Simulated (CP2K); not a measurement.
**GaCl2O (SMILES [O][Ga]([Cl])[Cl]) at URI-MP2/ccGRB-D (density fitting, core potential, ngrids 4, wfc cutoff 200 Ry)**

What is the energy change on altering one bond length of GaCl2O at URI-MP2/ccGRB-D (density fitting, core potential, ngrids 4, wfc cutoff 200 Ry)? 

The results are computed with CP2K 2026.2.

3 further runs of the same task are left out: 2 that didn't finish, 1 set aside as unsound or not needed.

**1. Starting point**

GaCl2O has 4 atoms, charge 0, and is taken as a doublet. As SMILES, `[O][Ga]([Cl])[Cl]`. Geometry: relaxed at PBE0-D4/def2-TZVP.

Bond lengths: O1–Ga2 1.794 Å, Ga2–Cl3 2.110 Å, Ga2–Cl4 2.110 Å. Angles: O1–Ga2–Cl3 118.5°, O1–Ga2–Cl4 118.5°, Cl3–Ga2–Cl4 123.0°.

**2. A single-point energy at URI-MP2/ccGRB-D (density fitting, core potential, ngrids 4, wfc cutoff 200 Ry)**

Input file qs.inp:

```
&FORCE_EVAL
  METHOD QS
  &DFT
    BASIS_SET_FILE_NAME BASIS_ccGRB_UZH
    POTENTIAL_FILE_NAME POTENTIAL_UZH
    AUTO_BASIS RI_AUX MEDIUM
    CHARGE 0
    MULTIPLICITY 2
    SPIN_POLARIZED T
    &QS
      METHOD GPW
      EPS_DEFAULT 1.0E-10
    &END QS
    &MGRID
      CUTOFF 400
      REL_CUTOFF 60
      NGRIDS 4
    &END MGRID
    &POISSON
      PERIODIC NONE
      POISSON_SOLVER WAVELET
    &END POISSON
    &SCF
      SCF_GUESS ATOMIC
      EPS_SCF 1.0E-06
      MAX_SCF 60
      ADDED_MOS 3
      &DIAGONALIZATION
        ALGORITHM STANDARD
      &END DIAGONALIZATION
      &MIXING
        METHOD DIRECT_P_MIXING
        ALPHA 0.4
      &END MIXING
    &END SCF
    &XC
      &XC_FUNCTIONAL NONE
      &END XC_FUNCTIONAL
      &HF
        FRACTION 1
        &SCREENING
          EPS_SCHWARZ 1.0E-09
          SCREEN_ON_INITIAL_P F
        &END SCREENING
        &INTERACTION_POTENTIAL
          POTENTIAL_TYPE COULOMB
        &END INTERACTION_POTENTIAL
        &MEMORY
          MAX_MEMORY 1050
        &END MEMORY
      &END HF
      &WF_CORRELATION
        &RI_MP2
        &END RI_MP2
        MEMORY 900
        &INTEGRALS
          ERI_METHOD GPW
          &WFC_GPW
            CUTOFF 200
            REL_CUTOFF 35
          &END WFC_GPW
        &END INTEGRALS
      &END WF_CORRELATION
    &END XC
    &PRINT
      &MOMENTS
        PERIODIC F
        REFERENCE COM
        MAX_MOMENT 1
      &END MOMENTS
      &MO ON
        ENERGIES T
        OCCUPATION_NUMBERS T
        NDIGITS 6
        &EACH
          QS_SCF 0
        &END EACH
        ADD_LAST NUMERIC
      &END MO
      &HIRSHFELD OFF
      &END HIRSHFELD
    &END PRINT
  &END DFT
  &SUBSYS
    &CELL
      ABC [angstrom] 10 10 10
      PERIODIC NONE
    &END CELL
    &COORD
      O      0.746300     1.055700     1.312100
      Ga     0.035800     0.016900     0.034200
      Cl     0.760400    -1.952900    -0.180900
      Cl    -1.486800     0.819800    -1.185700
    &END COORD
    &TOPOLOGY
      &CENTER_COORDINATES
      &END CENTER_COORDINATES
    &END TOPOLOGY
    &KIND O
      BASIS_SET ccGRB-D-q6
      POTENTIAL GTH-PBE0-q6
    &END KIND
    &KIND Ga
      BASIS_SET ccGRB-D-q13
      POTENTIAL GTH-PBE0-q13
    &END KIND
    &KIND Cl
      BASIS_SET ccGRB-D-q7
      POTENTIAL GTH-PBE0-q7
    &END KIND
  &END SUBSYS
&END FORCE_EVAL

&GLOBAL
  PROJECT_NAME qs
  RUN_TYPE ENERGY
  PRINT_LEVEL MEDIUM
&END GLOBAL
```

Command:

```
$ OMP_NUM_THREADS=1 cp2k.psmp qs.inp > qs.out
```

The log of the run:

```text
CP2K| version string:                                       CP2K version 2026.2
[...]
 GLOBAL| Method name                                                        CP2K
[...]
 GLOBAL| Run type                                                         ENERGY
[...]
 DFT| Spin unrestricted (spin-polarized) Kohn-Sham calculation               UKS
 DFT| Multiplicity                                                             2
[...]
 DFT| Charge                                                                   0
[...]
 QS| Method:                                                                 GPW
[...]
 QS| Density cutoff [a.u.]:                                                200.0
[...]
 QS| Relative density cutoff [a.u.]:                                        30.0
[...]
                             - Atoms:                                          4
[...]
                             - Spherical basis functions:                     57
[...]
 Number of electrons:                                                         17
[...]
     1 P_Mix/Diag. 0.40E+00    3.6     0.70388172      -118.1818298587 -1.18E+02
[...]
    18 DIIS/Diag.  0.14E-05    0.9     0.00000072      -118.5614774022 -1.42E-11
  *** SCF run converged in    18 steps ***
[...]
  Overlap energy of the core charge distribution:               0.00000003470530
  Self energy of the core charge distribution:               -205.67190341446982
  Core Hamiltonian energy:                                     55.62259090701655
  Hartree energy:                                              47.83595094277263
  Exchange-correlation energy:                                  0.00000000000000
  Hartree-Fock Exchange energy:                               -16.34811587220852
  Total energy:                                              -118.56147740218387
[...]
  Ideal and single determinant S**2 :                    0.750000       0.761362
[...]
                     Mulliken Population Analysis
 #  Atom  Element  Kind  Atomic population (alpha,beta) Net charge  Spin moment
       1     O        1         3.710739     2.644777    -0.355516     1.065962
       2     Ga       2         6.050017     6.121159     0.828824    -0.071141
       3     Cl       3         3.619635     3.617044    -0.236679     0.002592
       4     Cl       3         3.619608     3.617020    -0.236628     0.002588
 # Total charge and spin       17.000000    16.000000     0.000000     1.000000
[...]
  Dipole moment [Debye]
    X= -0.2091480E+00 Y= -0.3049866E+00 Z= -0.3763257E+00  Total=      0.5276180
[...]
 *** WARNING in pw/ps_wavelet_methods.F:234 :: Density non-zero on the ***
 *** edges of the unit cell: wrong results in WAVELET solver           ***
 *** WARNING in pw/ps_wavelet_methods.F:234 :: Density non-zero on the ***
 *** edges of the unit cell: wrong results in WAVELET solver           ***
 *** WARNING in pw/ps_wavelet_methods.F:234 :: Density non-zero on the ***
 *** edges of the unit cell: wrong results in WAVELET solver           ***
 *** WARNING in pw/ps_wavelet_methods.F:234 :: Density non-zero on the ***
 *** edges of the unit cell: wrong results in WAVELET solver           ***
[...]
 ENERGY| Total FORCE_EVAL ( QS ) energy [hartree]           -119.032212172068768
[...]
```

Run time: 2.3 min. Hardware: 1 thread of Arm Neoverse V2, shared host; peak memory 0.81 GiB.

**3. The distorted shape**

Input file mol.inp:

```
&global
   project_name mol
   run_type ENERGY
   print_level MEDIUM
&end

&force_eval
   method QUICKSTEP
   &dft
      basis_set_file_name BASIS_ccGRB_UZH
      potential_file_name POTENTIAL_UZH
      auto_basis RI_AUX MEDIUM
      charge 0
      multiplicity 2
      lsd T
      &qs
         method GPW
         eps_default 1.0E-10
      &end
      # plane-wave cutoff in Ry
      &mgrid
         cutoff 400
         rel_cutoff 60
         ngrids 4
      &end
      &poisson
         periodic NONE
         poisson_solver WAVELET
      &end
      # self-consistent field
      &scf
         scf_guess ATOMIC
         eps_scf 1.0E-05
         max_scf 40
         &ot ON
            minimizer CG
            preconditioner FULL_ALL
         &end
         &outer_scf
            eps_scf 1.0E-05
            max_scf 5
         &end
      &end
      # functional
      &xc
         &xc_functional NONE
         &end
         &hf
            fraction 1
            &screening
               eps_schwarz 1.0E-09
               screen_on_initial_p F
            &end
            &interaction_potential
               potential_type COULOMB
            &end
            &memory
               max_memory 1050
            &end
         &end
         # correlation from orbitals
         &wf_correlation
            &ri_mp2
            &end
            memory 900
            &integrals
               eri_method GPW
               &wfc_gpw
                  cutoff 200
                  rel_cutoff 35
               &end
            &end
         &end
      &end
      # extra output
      &print
         &moments
            periodic F
            reference COM
            max_moment 1
         &end
         &mo_cubes
            nlumo 2
            nhomo -1
            write_cube F
         &end
         &hirshfeld OFF
         &end
      &end
   &end
   &subsys
      &cell
         abc [angstrom] 10.1 10.1 10.1
         periodic NONE
      &end
      &coord
         O      1.279221     0.774679     1.739074
         Ga     0.568721    -0.264121     0.461174
         Cl     1.293321    -2.233921     0.246074
         Cl    -1.486800     0.819800    -1.185700
      &end
      &topology
         &center_coordinates
         &end
      &end
      &kind O
         basis_set ccGRB-D-q6
         potential GTH-PBE0-q6
      &end
      &kind Ga
         basis_set ccGRB-D-q13
         potential GTH-PBE0-q13
      &end
      &kind Cl
         basis_set ccGRB-D-q7
         potential GTH-PBE0-q7
      &end
   &end
&end
```

Command:

```
$ OMP_NUM_THREADS=1 cp2k.psmp -i mol.inp > mol.out 2>&1
```

The log of the run (excerpt; [...] marks lines left out):

```text
CP2K| version string:                                       CP2K version 2026.2
[...]
 GLOBAL| Method name                                                        CP2K
[...]
 GLOBAL| Run type                                                         ENERGY
[...]
 DFT| Spin unrestricted (spin-polarized) Kohn-Sham calculation               UKS
 DFT| Multiplicity                                                             2
[...]
 DFT| Charge                                                                   0
[...]
 QS| Method:                                                                 GPW
[...]
 QS| Density cutoff [a.u.]:                                                200.0
[...]
 QS| Relative density cutoff [a.u.]:                                        30.0
[...]
                             - Atoms:                                          4
[...]
                             - Spherical basis functions:                     57
[...]
 Number of electrons:                                                         17
[...]
     1 OT CG       0.15E+00    3.6     0.09542921      -116.0415351150 -1.16E+02
[...]
     2 OT CG       0.60E+00    0.9     0.00000796      -118.4879395043 -1.99E-07
  *** SCF run converged in     2 steps ***
[...]
  Overlap energy of the core charge distribution:               0.00000002417559
  Self energy of the core charge distribution:               -205.67190341446982
  Core Hamiltonian energy:                                     55.34714117912663
  Hartree energy:                                              48.06635200609159
  Exchange-correlation energy:                                  0.00000000000000
  Hartree-Fock Exchange energy:                               -16.22952929925579
  Total energy:                                              -118.48793950433182
[...]
                     Mulliken Population Analysis
 #  Atom  Element  Kind  Atomic population (alpha,beta) Net charge  Spin moment
       1     O        1         3.713991     2.597272    -0.311264     1.116719
       2     Ga       2         6.131542     5.949457     0.919001     0.182085
       3     Cl       3         3.605222     3.581460    -0.186682     0.023763
[...]
  Dipole moment [Debye]
    X=  0.1940564E+01 Y= -0.1508251E+01 Z=  0.1311722E+01  Total=      2.7858975
[...]
 HOMO - LUMO gap [eV] :   11.344893
[...]
 ENERGY| Total FORCE_EVAL ( QS ) energy [hartree]           -118.957250236445972
[...]
```

It took 3 min on 1 thread of Arm Neoverse V2, shared host; peak memory 0.81 GiB.

**4. What came out**

Level: URI-MP2/ccGRB-D (density fitting, core potential, ngrids 4, wfc cutoff 200 Ry).

```
                                                                   quantity          value
                                                  first shape: total energy  -119.03221 Eh
       first shape: dipole moment (of the density that the program reports)         0.53 D
    first shape: HOMO energy (Hartree–Fock orbitals) (highest over α and β)      -13.00 eV
     first shape: LUMO energy (Hartree–Fock orbitals) (lowest over α and β)        1.62 eV
                                            first shape: correlation energy     -470.7 mEh
                             first shape: ⟨S²⟩ of the reference determinant          0.761
                                              distorted shape: total energy  -118.95725 Eh
   distorted shape: dipole moment (of the density that the program reports)         2.79 D
distorted shape: HOMO energy (Hartree–Fock orbitals) (highest over α and β)      -11.31 eV
 distorted shape: LUMO energy (Hartree–Fock orbitals) (lowest over α and β)       -1.01 eV
                                        distorted shape: correlation energy     -469.3 mEh
                         distorted shape: ⟨S²⟩ of the reference determinant          0.908
        energy change with the Ga2–Cl4 bond stretched from 2.110 to 2.848 Å       2.040 eV
```

With the Ga2–Cl4 bond stretched from 2.110 to 2.848 Å the energy rises by 2.04 eV (197 kJ/mol). The first shape isn't relaxed at this level, so the change isn't measured from a minimum. ⟨S²⟩ (distorted shape) is 0.91 where a pure doublet has 0.75: the reference is spin-contaminated.
